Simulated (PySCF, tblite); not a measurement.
# SrH4F4 (+2), an ion with solvent molecules: infrared bands, interaction energy, NMR shifts, spin-spin couplings and electronic excitations

Aim: the infrared bands, interaction energy, NMR shifts, spin-spin couplings and electronic excitations of `[Sr+2]` with 4 × `F`.

Programs: tblite 0.8.0 and PySCF 2.14.0. All values are calculated, for the isolated system unless a continuum is named. Atoms count from 0, parts from 1.

1 further run of the same task is left out (for a known fault of the program).

## 1. The system as given

9 atoms, charge 2, multiplicity 1; geometry: rigid parts in contact. Parts: 1 = atom 0, `[Sr+2]`, charge 2; 2 = atoms 1–2, `F`, charge 0; 3 = atoms 3–4, `F`, charge 0; 4 = atoms 5–6, `F`, charge 0; 5 = atoms 7–8, `F`, charge 0.

## 2. Search for minima with GFN2-xTB

What the job is given:

```
{"job": {"kind": "dock", "xc": "GFN2-xTB", "basis": "xTB"}, "charge": 2, "multiplicity": 1, "parts": [{"atoms": "0-0", "charge": 2, "multiplicity": 1}, {"atoms": "1-2", "charge": 0, "multiplicity": 1}, {"atoms": "3-4", "charge": 0, "multiplicity": 1}, {"atoms": "5-6", "charge": 0, "multiplicity": 1}, {"atoms": "7-8", "charge": 0, "multiplicity": 1}]}
Sr    -0.157978    -0.519231     0.543584
F      1.378887    -0.790219     2.127225
H      2.079244    -0.968970     2.785397
F     -1.519163     0.230855     2.126444
H     -2.157924     0.534906     2.812050
F      1.013417     1.414898     0.443888
H      1.442078     2.248576     0.220107
F     -1.202812    -2.187882     1.434643
H     -1.634296    -2.991470     1.745639
```

With the program's defaults for keys left out, this is: GFN2-xTB search for minima from random contacts, gas phase.

Command:

```console
$ OMP_NUM_THREADS=1 python cluster_run.py task.json out
```

This one command runs all jobs of the session in turn.

The program printed:

```text
step      E/eV     max force
  0    -557.17518    0.769
  1    -557.18834    0.249
  2    -557.19260    0.259
  3    -557.20958    0.476
  4    -557.22009    0.342
  5    -557.22327    0.197
  6    -557.22461    0.190
  7    -557.22736    0.250
  8    -557.23053    0.333
  9    -557.23398    0.284
 10    -557.23615    0.144
 11    -557.23729    0.129
 12    -557.23863    0.220
 13    -557.24182    0.376
 14    -557.24833    0.483
 15    -557.25577    0.292
 16    -557.25821    0.122
 17    -557.25893    0.099
 18    -557.25942    0.105
 19    -557.26040    0.141
 20    -557.26174    0.203
 21    -557.26339    0.246
 22    -557.26481    0.188
 23    -557.26576    0.107
 24    -557.26614    0.035
 25    -557.26626    0.028
 26    -557.26632    0.038
 27    -557.26642    0.036
 28    -557.26664    0.043
 29    -557.26688    0.035
 30    -557.26706    0.028
 31    -557.26712    0.023
 32    -557.26715    0.021
 33    -557.26719    0.017
 34    -557.26726    0.016
 35    -557.26737    0.020
 36    -557.26746    0.019
 37    -557.26751    0.019
 38    -557.26755    0.019
 39    -557.26761    0.018
 40    -557.26773    0.018
 41    -557.26793    0.018
 42    -557.26816    0.020
 43    -557.26828    0.014

distinct minima (kcal/mol above the lowest): 0.00
binding energy -469.210 kcal/mol
```

The steps of the relaxation: (not every step is listed)

| step | energy from step 0 (eV) | largest force (eV/Å) |
| --- | --- | --- |
| 0 | 0.0000 | 0.7690 |
| 1 | -0.0132 | 0.2488 |
| 2 | -0.0174 | 0.2592 |
| 3 | -0.0344 | 0.4754 |
| 4 | -0.0449 | 0.3414 |
| 5 | -0.0481 | 0.1969 |
| 6 | -0.0494 | 0.1898 |
| 7 | -0.0522 | 0.2505 |
| 8 | -0.0554 | 0.3324 |
| 11 | -0.0621 | 0.1295 |
| 14 | -0.0732 | 0.4824 |
| 17 | -0.0838 | 0.0983 |
| 20 | -0.0866 | 0.2036 |
| 23 | -0.0906 | 0.1073 |
| 26 | -0.0911 | 0.0382 |
| 29 | -0.0917 | 0.0350 |
| 32 | -0.0920 | 0.0205 |
| 35 | -0.0922 | 0.0193 |
| 38 | -0.0924 | 0.0189 |
| 39 | -0.0924 | 0.0177 |
| 40 | -0.0926 | 0.0185 |
| 41 | -0.0928 | 0.0184 |
| 42 | -0.0930 | 0.0194 |
| 43 | -0.0931 | 0.0142 |

Close pairs (by a distance rule), those that changed most:

| bond | before (Å) | after (Å) | change (Å) |
| --- | --- | --- | --- |
| Sr0–F7 | 2.161 | 2.218 | +0.057 |
| Sr0–F5 | 2.263 | 2.215 | -0.048 |
| F3–H4 | 0.985 | 0.967 | -0.018 |
| Sr0–F1 | 2.223 | 2.211 | -0.013 |
| F1–H2 | 0.978 | 0.967 | -0.011 |
| Sr0–F3 | 2.218 | 2.209 | -0.009 |
| F5–H6 | 0.964 | 0.963 | -0.000 |
| F7–H8 | 0.964 | 0.963 | -0.000 |

The start already departs from the parts as drawn, at Sr0–F1, Sr0–F3, Sr0–F5, Sr0–F7.

Contacts between the parts in the structure taken on (a selection, picked against the atoms' radii; other short pairs can be missing):

| atoms | distance (Å) | kind (by distance and angle) | angle (°) |
| --- | --- | --- | --- |
| Sr0···F3 | 2.21 | bonding distance | – |
| Sr0···F1 | 2.21 | bonding distance | – |
| Sr0···F5 | 2.21 | bonding distance | – |
| Sr0···F7 | 2.22 | bonding distance | – |

## 3. Infrared spectrum: GFN2-xTB

What the job is given:

```
{"job": {"kind": "ir", "xc": "GFN2-xTB", "basis": "xTB"}, "charge": 2, "multiplicity": 1, "parts": [{"atoms": "0-0", "charge": 2, "multiplicity": 1}, {"atoms": "1-2", "charge": 0, "multiplicity": 1}, {"atoms": "3-4", "charge": 0, "multiplicity": 1}, {"atoms": "5-6", "charge": 0, "multiplicity": 1}, {"atoms": "7-8", "charge": 0, "multiplicity": 1}]}
Sr    -0.179883    -0.531647     0.599912
F      1.299040    -0.883158     2.204792
H      1.985614    -1.081532     2.855692
F     -1.390642     0.474154     2.150358
H     -1.971882     0.925331     2.777469
F      0.836768     1.430486     0.444602
H      1.274412     2.258628     0.219709
F     -1.096033    -2.388471     1.393948
H     -1.515943    -3.232327     1.592496
```

Method: GFN2-xTB harmonic vibrations, gas phase.

The program printed:

```text
mode    cm-1     km/mol
  1      45.9      0.67
  2      49.9      0.75
  3      72.4      2.76
  4      88.5      0.35
  5      95.6      2.23
  6     184.9      0.61
  7     208.8      0.46
  8     210.3      3.63
  9     213.7      1.91
 10     325.5      0.54
 11     343.4     25.79
 12     368.1    395.83
 13     389.9     88.87
 14     434.1   1214.10
 15     455.7      0.66
 16     463.1   1170.00
 17     466.7    426.67
 18    3222.9    524.72
 19    3234.2    349.40
 20    3273.1   1005.24
 21    3300.8      2.32
```

The strongest bands and the atoms that carry them:

| cm⁻¹ | km/mol | atoms |
| --- | --- | --- |
| 368 | 395.8 | H8 25 %, H6 23 %, H4 22 %, H2 20 % |
| 434 | 1214.1 | H6 37 %, H8 36 % |
| 463 | 1170.0 | H4 28 %, H2 27 %, H8 19 %, H6 17 % |
| 467 | 426.7 | H2 24 %, H4 23 %, H6 22 %, H8 20 % |
| 3223 | 524.7 | H4 57 %, H2 38 % |
| 3273 | 1005.2 | H6 49 %, H8 46 % |

Strongest bands of the parts alone (cm⁻¹, km/mol): part 2: 3763 (72); part 3: 3763 (72); part 4: 3763 (72); part 5: 3763 (72). Tight-binding stretches of bonds to Ge, As and heavier atoms can be hundreds of cm⁻¹ off.

On forming the cluster at 298.15 K and 1 atm (harmonic, kcal/mol): zero-point energy +3.43, all enthalpy terms beyond the electronic energy +1.44, −TΔS +31.12.

## 4. Geometry optimisation at PBE0-D3(BJ)/def2-SVP

What the job is given:

```
{"job": {"xc": "PBE0", "basis": "def2-SVP", "d3": "d3bj", "grid": 2, "kind": "geom"}, "charge": 2, "multiplicity": 1, "parts": [{"atoms": "0-0", "charge": 2, "multiplicity": 1}, {"atoms": "1-2", "charge": 0, "multiplicity": 1}, {"atoms": "3-4", "charge": 0, "multiplicity": 1}, {"atoms": "5-6", "charge": 0, "multiplicity": 1}, {"atoms": "7-8", "charge": 0, "multiplicity": 1}]}
Sr    -0.179883    -0.531647     0.599912
F      1.299040    -0.883158     2.204792
H      1.985614    -1.081532     2.855692
F     -1.390642     0.474154     2.150358
H     -1.971882     0.925331     2.777469
F      0.836768     1.430486     0.444602
H      1.274412     2.258628     0.219709
F     -1.096033    -2.388471     1.393948
H     -1.515943    -3.232327     1.592496
```

The program printed:

```text
step   0  E = -431.30393600  max force = 0.045502
step   1  E = -431.32393157  max force = 0.011874
step   2  E = -431.32728423  max force = 0.003983
step   3  E = -431.32790819  max force = 0.003634
step   4  E = -431.32813165  max force = 0.004912
step   5  E = -431.32847715  max force = 0.005560
step   6  E = -431.32905473  max force = 0.004877
step   7  E = -431.32979164  max force = 0.002650
step   8  E = -431.33017026  max force = 0.001261
step   9  E = -431.33024905  max force = 0.001229
step  10  E = -431.33045255  max force = 0.001540
step  11  E = -431.33066635  max force = 0.002228
step  12  E = -431.33088659  max force = 0.001634
step  13  E = -431.33094063  max force = 0.000584
step  14  E = -431.33094603  max force = 0.000197
optimisation converged
```

Run time: 1.8 min. Hardware: 1 thread of Intel Xeon Platinum 8259CL at 2.50GHz, shared host; peak memory 0.49 GiB.

Step by step:

| step | energy from step 0 (eV) | largest force component (eV/Å) |
| --- | --- | --- |
| 0 | 0.0000 | 2.3398 |
| 1 | -0.5441 | 0.6106 |
| 2 | -0.6353 | 0.2048 |
| 3 | -0.6523 | 0.1869 |
| 4 | -0.6584 | 0.2526 |
| 5 | -0.6678 | 0.2859 |
| 6 | -0.6835 | 0.2508 |
| 7 | -0.7036 | 0.1363 |
| 8 | -0.7139 | 0.0648 |
| 9 | -0.7160 | 0.0632 |
| 10 | -0.7216 | 0.0792 |
| 11 | -0.7274 | 0.1146 |
| 12 | -0.7334 | 0.0840 |
| 13 | -0.7348 | 0.0300 |
| 14 | -0.7350 | 0.0101 |

Distances of close pairs at the start and the end, largest changes first:

| bond | before (Å) | after (Å) | change (Å) |
| --- | --- | --- | --- |
| Sr0–F1 | 2.211 | 2.408 | +0.198 |
| Sr0–F3 | 2.209 | 2.407 | +0.197 |
| Sr0–F5 | 2.215 | 2.410 | +0.194 |
| Sr0–F7 | 2.218 | 2.408 | +0.190 |
| F3–H4 | 0.967 | 0.939 | -0.028 |
| F1–H2 | 0.967 | 0.939 | -0.027 |
| F5–H6 | 0.963 | 0.939 | -0.024 |
| F7–H8 | 0.963 | 0.939 | -0.024 |

The final coordinates are the input of the step that follows.

| at the end point | value |
| --- | --- |
| rotational constants (GHz, main isotopes) | 1.772, 1.700, 1.300 |

Contacts at the end point (a selection, picked against the atoms' radii; other short pairs can be missing):

| atoms | distance (Å) | kind (by distance and angle) | angle (°) |
| --- | --- | --- | --- |
| Sr0···F3 | 2.41 | bonding distance | – |
| Sr0···F7 | 2.41 | bonding distance | – |
| Sr0···F1 | 2.41 | bonding distance | – |
| Sr0···F5 | 2.41 | bonding distance | – |

Against the parts relaxed at this level the binding energy is -151.3 kcal/mol, without counterpoise.

## 5. Counterpoise and decomposition: PBE0-D3(BJ)/def2-TZVP

What the job is given:

```
{"job": {"kind": "inter", "xc": "PBE0", "basis": "def2-TZVP", "disp": "d3bj", "pairs": false}, "charge": 2, "multiplicity": 1, "parts": [{"atoms": "0-0", "charge": 2, "multiplicity": 1}, {"atoms": "1-2", "charge": 0, "multiplicity": 1}, {"atoms": "3-4", "charge": 0, "multiplicity": 1}, {"atoms": "5-6", "charge": 0, "multiplicity": 1}, {"atoms": "7-8", "charge": 0, "multiplicity": 1}]}
Sr    -0.065635    -0.390481     1.523477
F      1.919805    -0.996761     2.744267
H      2.697052    -1.229889     3.217101
F     -1.886723     0.848795     2.493442
H     -2.602056     1.329525     2.866486
F      0.777409     1.289233     0.015333
H      1.098830     1.937300    -0.583555
F     -1.142227    -2.496100     1.071736
H     -1.554979    -3.320150     0.890721
```

With the program's defaults for keys left out, this is: PBE0-D3(BJ)/def2-TZVP interaction energy, counterpoise and uncorrected, gas phase.

The program printed:

```text
part 1, own basis, geometry of the cluster
coarse grid: 8088 points
cycle   1  E = -30.0579431671  dE = -1.009e+00  |g| = 1.805e-01  |ddm| = 2.531e+00
cycle   2  E = -30.0647905057  dE = -6.847e-03  |g| = 4.215e-02  |ddm| = 4.283e-01
cycle   3  E = -30.0652054930  dE = -4.150e-04  |g| = 9.762e-04  |ddm| = 7.226e-02
cycle   4  E = -30.0652057020  dE = -2.090e-07  |g| = 1.930e-05  |ddm| = 2.060e-03
final grid: 14048 points
cycle   5  E = -30.0652057966  dE = -8.237e-11  |g| = 2.984e-06  |ddm| = 5.023e-05
converged SCF energy = -30.0652057966

part 2, own basis, geometry of the cluster
coarse grid: 1712 points
cycle   1  E = -100.3504714405  dE = -4.898e-02  |g| = 4.942e-01  |ddm| = 6.661e-01
cycle   2  E = -100.3204224783  dE =  3.005e-02  |g| = 7.052e-01  |ddm| = 5.370e-01
cycle   3  E = -100.3902945402  dE = -6.987e-02  |g| = 2.248e-02  |ddm| = 2.912e-01
cycle   4  E = -100.3903661836  dE = -7.164e-05  |g| = 4.469e-03  |ddm| = 1.030e-02
cycle   5  E = -100.3903685037  dE = -2.320e-06  |g| = 2.392e-04  |ddm| = 1.543e-03
final grid: 16976 points
cycle   6  E = -100.3914808887  dE = -1.984e-05  |g| = 3.739e-03  |ddm| = 6.244e-03
cycle   7  E = -100.3914794553  dE =  1.433e-06  |g| = 4.978e-03  |ddm| = 3.349e-03
cycle   8  E = -100.3914827636  dE = -3.308e-06  |g| = 9.491e-05  |ddm| = 1.912e-03
cycle   9  E = -100.3914827647  dE = -1.063e-09  |g| = 1.827e-05  |ddm| = 4.582e-05
cycle  10  E = -100.3914827647  dE = -4.624e-11  |g| = 2.869e-06  |ddm| = 9.044e-06
converged SCF energy = -100.3914827647

part 3, own basis, geometry of the cluster
coarse grid: 1712 points
cycle   1  E = -100.3500877041  dE = -4.900e-02  |g| = 4.940e-01  |ddm| = 6.661e-01
cycle   2  E = -100.3200728255  dE =  3.001e-02  |g| = 7.048e-01  |ddm| = 5.369e-01
cycle   3  E = -100.3898774438  dE = -6.980e-02  |g| = 2.248e-02  |ddm| = 2.910e-01
cycle   4  E = -100.3899491275  dE = -7.168e-05  |g| = 4.468e-03  |ddm| = 1.031e-02
cycle   5  E = -100.3899514469  dE = -2.319e-06  |g| = 2.388e-04  |ddm| = 1.543e-03
final grid: 16976 points
cycle   6  E = -100.3914822702  dE = -2.012e-05  |g| = 3.468e-03  |ddm| = 6.244e-03
cycle   7  E = -100.3914810588  dE =  1.211e-06  |g| = 4.597e-03  |ddm| = 3.111e-03
cycle   8  E = -100.3914838807  dE = -2.822e-06  |g| = 9.500e-05  |ddm| = 1.769e-03
cycle   9  E = -100.3914838818  dE = -1.100e-09  |g| = 1.790e-05  |ddm| = 4.672e-05
cycle  10  E = -100.3914838819  dE = -4.462e-11  |g| = 2.801e-06  |ddm| = 8.853e-06
converged SCF energy = -100.3914838819

part 4, own basis, geometry of the cluster
coarse grid: 1712 points
cycle   1  E = -100.3503846431  dE = -4.896e-02  |g| = 4.941e-01  |ddm| = 6.661e-01
cycle   2  E = -100.3203503244  dE =  3.003e-02  |g| = 7.050e-01  |ddm| = 5.370e-01
cycle   3  E = -100.3901979633  dE = -6.985e-02  |g| = 2.248e-02  |ddm| = 2.911e-01
cycle   4  E = -100.3902696169  dE = -7.165e-05  |g| = 4.468e-03  |ddm| = 1.030e-02
cycle   5  E = -100.3902719364  dE = -2.319e-06  |g| = 2.392e-04  |ddm| = 1.543e-03
final grid: 16976 points
cycle   6  E = -100.3914811590  dE = -2.011e-05  |g| = 3.675e-03  |ddm| = 6.218e-03
cycle   7  E = -100.3914797779  dE =  1.381e-06  |g| = 4.890e-03  |ddm| = 3.294e-03
cycle   8  E = -100.3914829710  dE = -3.193e-06  |g| = 9.328e-05  |ddm| = 1.879e-03
cycle   9  E = -100.3914829720  dE = -1.035e-09  |g| = 1.802e-05  |ddm| = 4.517e-05
cycle  10  E = -100.3914829721  dE = -4.437e-11  |g| = 2.848e-06  |ddm| = 8.868e-06
converged SCF energy = -100.3914829721

part 5, own basis, geometry of the cluster
coarse grid: 1712 points
cycle   1  E = -100.3505109655  dE = -4.903e-02  |g| = 4.942e-01  |ddm| = 6.661e-01
cycle   2  E = -100.3204547242  dE =  3.006e-02  |g| = 7.052e-01  |ddm| = 5.370e-01
cycle   3  E = -100.3903372896  dE = -6.988e-02  |g| = 2.248e-02  |ddm| = 2.912e-01
cycle   4  E = -100.3904089489  dE = -7.166e-05  |g| = 4.470e-03  |ddm| = 1.030e-02
cycle   5  E = -100.3904112704  dE = -2.321e-06  |g| = 2.393e-04  |ddm| = 1.543e-03
final grid: 16976 points
cycle   6  E = -100.3914773797  dE = -1.994e-05  |g| = 3.738e-03  |ddm| = 6.243e-03
cycle   7  E = -100.3914759459  dE =  1.434e-06  |g| = 4.978e-03  |ddm| = 3.348e-03
cycle   8  E = -100.3914792547  dE = -3.309e-06  |g| = 9.365e-05  |ddm| = 1.912e-03
cycle   9  E = -100.3914792557  dE = -1.032e-09  |g| = 1.811e-05  |ddm| = 4.495e-05
cycle  10  E = -100.3914792558  dE = -4.533e-11  |g| = 2.891e-06  |ddm| = 8.933e-06
converged SCF energy = -100.3914792558

part 1, own basis, relaxed alone: E = -30.0652057966 (as before)

part 2, own basis, relaxed alone
coarse grid: 1712 points
cycle   1  E = -100.3519730539  dE = -3.692e-02  |g| = 4.924e-01  |ddm| = 6.727e-01
cycle   2  E = -100.3244277914  dE =  2.755e-02  |g| = 6.906e-01  |ddm| = 5.289e-01
cycle   3  E = -100.3908593672  dE = -6.643e-02  |g| = 2.197e-02  |ddm| = 2.848e-01
cycle   4  E = -100.3909271709  dE = -6.780e-05  |g| = 4.200e-03  |ddm| = 9.996e-03
cycle   5  E = -100.3909292048  dE = -2.034e-06  |g| = 2.294e-04  |ddm| = 1.450e-03
final grid: 16976 points
cycle   6  E = -100.3918706575  dE = -1.822e-05  |g| = 4.158e-03  |ddm| = 5.759e-03
cycle   7  E = -100.3918689790  dE =  1.679e-06  |g| = 5.471e-03  |ddm| = 3.684e-03
cycle   8  E = -100.3918729496  dE = -3.971e-06  |g| = 9.027e-05  |ddm| = 2.100e-03
cycle   9  E = -100.3918729506  dE = -9.635e-10  |g| = 1.624e-05  |ddm| = 4.159e-05
converged SCF energy = -100.3918729506

part 3, own basis, relaxed alone: E = -100.3918729506 (as before)

part 4, own basis, relaxed alone: E = -100.3918729506 (as before)

part 5, own basis, relaxed alone: E = -100.3918729506 (as before)

cluster
final grid: 81952 points
cycle   1  E = -431.8176235505  dE = -6.618e-02  |g| = 2.156e-01  |ddm| = 6.136e-01
cycle   2  E = -431.8205124401  dE = -2.889e-03  |g| = 1.929e-01  |ddm| = 1.905e-01
cycle   3  E = -431.8254118072  dE = -4.899e-03  |g| = 4.893e-02  |ddm| = 8.720e-02
cycle   4  E = -431.8257315431  dE = -3.197e-04  |g| = 1.595e-03  |ddm| = 1.874e-02
cycle   5  E = -431.8257319307  dE = -3.876e-07  |g| = 1.304e-04  |ddm| = 8.055e-04
cycle   6  E = -431.8257319337  dE = -3.026e-09  |g| = 4.457e-05  |ddm| = 1.010e-04
cycle   7  E = -431.8257319342  dE = -4.145e-10  |g| = 7.353e-06  |ddm| = 2.841e-05
converged SCF energy = -431.8257319342

part 1 in the basis of the cluster
final grid: 81952 points
cycle   1  E = -30.0652070844  dE = -1.365e-06  |g| = 5.477e-05  |ddm| = 6.473e-03
cycle   2  E = -30.0652070851  dE = -6.942e-10  |g| = 3.634e-06  |ddm| = 1.490e-04
converged SCF energy = -30.0652070851

part 2 in the basis of the cluster
final grid: 81952 points
cycle   1  E = -100.3926931594  dE = -1.201e-03  |g| = 9.322e-03  |ddm| = 1.104e-01
cycle   2  E = -100.3926932994  dE = -1.401e-07  |g| = 1.182e-02  |ddm| = 1.123e-02
cycle   3  E = -100.3927121384  dE = -1.884e-05  |g| = 6.172e-04  |ddm| = 4.672e-03
cycle   4  E = -100.3927122112  dE = -7.279e-08  |g| = 1.978e-05  |ddm| = 5.016e-04
cycle   5  E = -100.3927122112  dE = -6.568e-11  |g| = 4.731e-06  |ddm| = 1.343e-05
converged SCF energy = -100.3927122112

part 3 in the basis of the cluster
final grid: 81952 points
cycle   1  E = -100.3926921423  dE = -1.209e-03  |g| = 9.311e-03  |ddm| = 1.124e-01
cycle   2  E = -100.3926923459  dE = -2.037e-07  |g| = 1.181e-02  |ddm| = 1.128e-02
cycle   3  E = -100.3927111540  dE = -1.881e-05  |g| = 6.163e-04  |ddm| = 4.673e-03
cycle   4  E = -100.3927112267  dE = -7.270e-08  |g| = 2.054e-05  |ddm| = 5.057e-04
cycle   5  E = -100.3927112268  dE = -7.148e-11  |g| = 4.855e-06  |ddm| = 1.411e-05
converged SCF energy = -100.3927112268

part 4 in the basis of the cluster
final grid: 81952 points
cycle   1  E = -100.3927091344  dE = -1.221e-03  |g| = 9.423e-03  |ddm| = 1.158e-01
cycle   2  E = -100.3927092135  dE = -7.908e-08  |g| = 1.196e-02  |ddm| = 1.144e-02
cycle   3  E = -100.3927285122  dE = -1.930e-05  |g| = 6.192e-04  |ddm| = 4.741e-03
cycle   4  E = -100.3927285857  dE = -7.355e-08  |g| = 2.370e-05  |ddm| = 5.133e-04
cycle   5  E = -100.3927285858  dE = -9.103e-11  |g| = 4.875e-06  |ddm| = 1.522e-05
converged SCF energy = -100.3927285858

part 5 in the basis of the cluster
final grid: 81952 points
cycle   1  E = -100.3926872667  dE = -1.218e-03  |g| = 9.399e-03  |ddm| = 1.145e-01
cycle   2  E = -100.3926873735  dE = -1.068e-07  |g| = 1.193e-02  |ddm| = 1.139e-02
cycle   3  E = -100.3927065750  dE = -1.920e-05  |g| = 6.184e-04  |ddm| = 4.725e-03
cycle   4  E = -100.3927066484  dE = -7.336e-08  |g| = 2.223e-05  |ddm| = 5.104e-04
cycle   5  E = -100.3927066485  dE = -8.220e-11  |g| = 4.912e-06  |ddm| = 1.474e-05
converged SCF energy = -100.3927066485

Interaction energy (kcal/mol)
  counterpoise     -120.798
  uncorrected      -123.891
  dispersion part    -1.781
  deformation         0.981
  binding          -119.818

Decomposition of the uncorrected value (kcal/mol)
  electrostatic    -113.692
  Pauli              38.201
  orbital           -46.619
  dispersion         -1.781

Charge of each part in the cluster: 1.889 0.027 0.028 0.028 0.028
```

It took 29 s on 1 thread of Intel Xeon Platinum 8259CL at 2.50GHz, shared host; peak memory 0.57 GiB.

Contacts at this geometry (a selection, picked against the atoms' radii; other short pairs can be missing):

| atoms | distance (Å) | kind (by distance and angle) | angle (°) |
| --- | --- | --- | --- |
| Sr0···F3 | 2.41 | bonding distance | – |
| Sr0···F7 | 2.41 | bonding distance | – |
| Sr0···F1 | 2.41 | bonding distance | – |
| Sr0···F5 | 2.41 | bonding distance | – |

The decomposition goes in steps from the parts' own densities: electrostatics between them unchanged, then the rise on making their orbitals orthogonal (called Pauli here; it holds the exchange-correlation between the parts too, so it can be small or negative at long range), then orbital relaxation, then the dispersion term. Charges of the parts share the cluster's density out in proportion to the parts' own densities.

The SCF energies in the log hold no dispersion term; the tabulated energies do.

The parts:

| part | SMILES | deformation (kcal/mol) | HOMO alone (eV) | charge in the cluster (e) |
| --- | --- | --- | --- | --- |
| 1 | [Sr+2] | 0.00 | -38.61 | 1.889 |
| 2 | F | 0.24 | -11.64 | 0.027 |
| 3 | F | 0.24 | -11.64 | 0.028 |
| 4 | F | 0.24 | -11.64 | 0.028 |
| 5 | F | 0.25 | -11.64 | 0.028 |

[end of part 1 of 3]
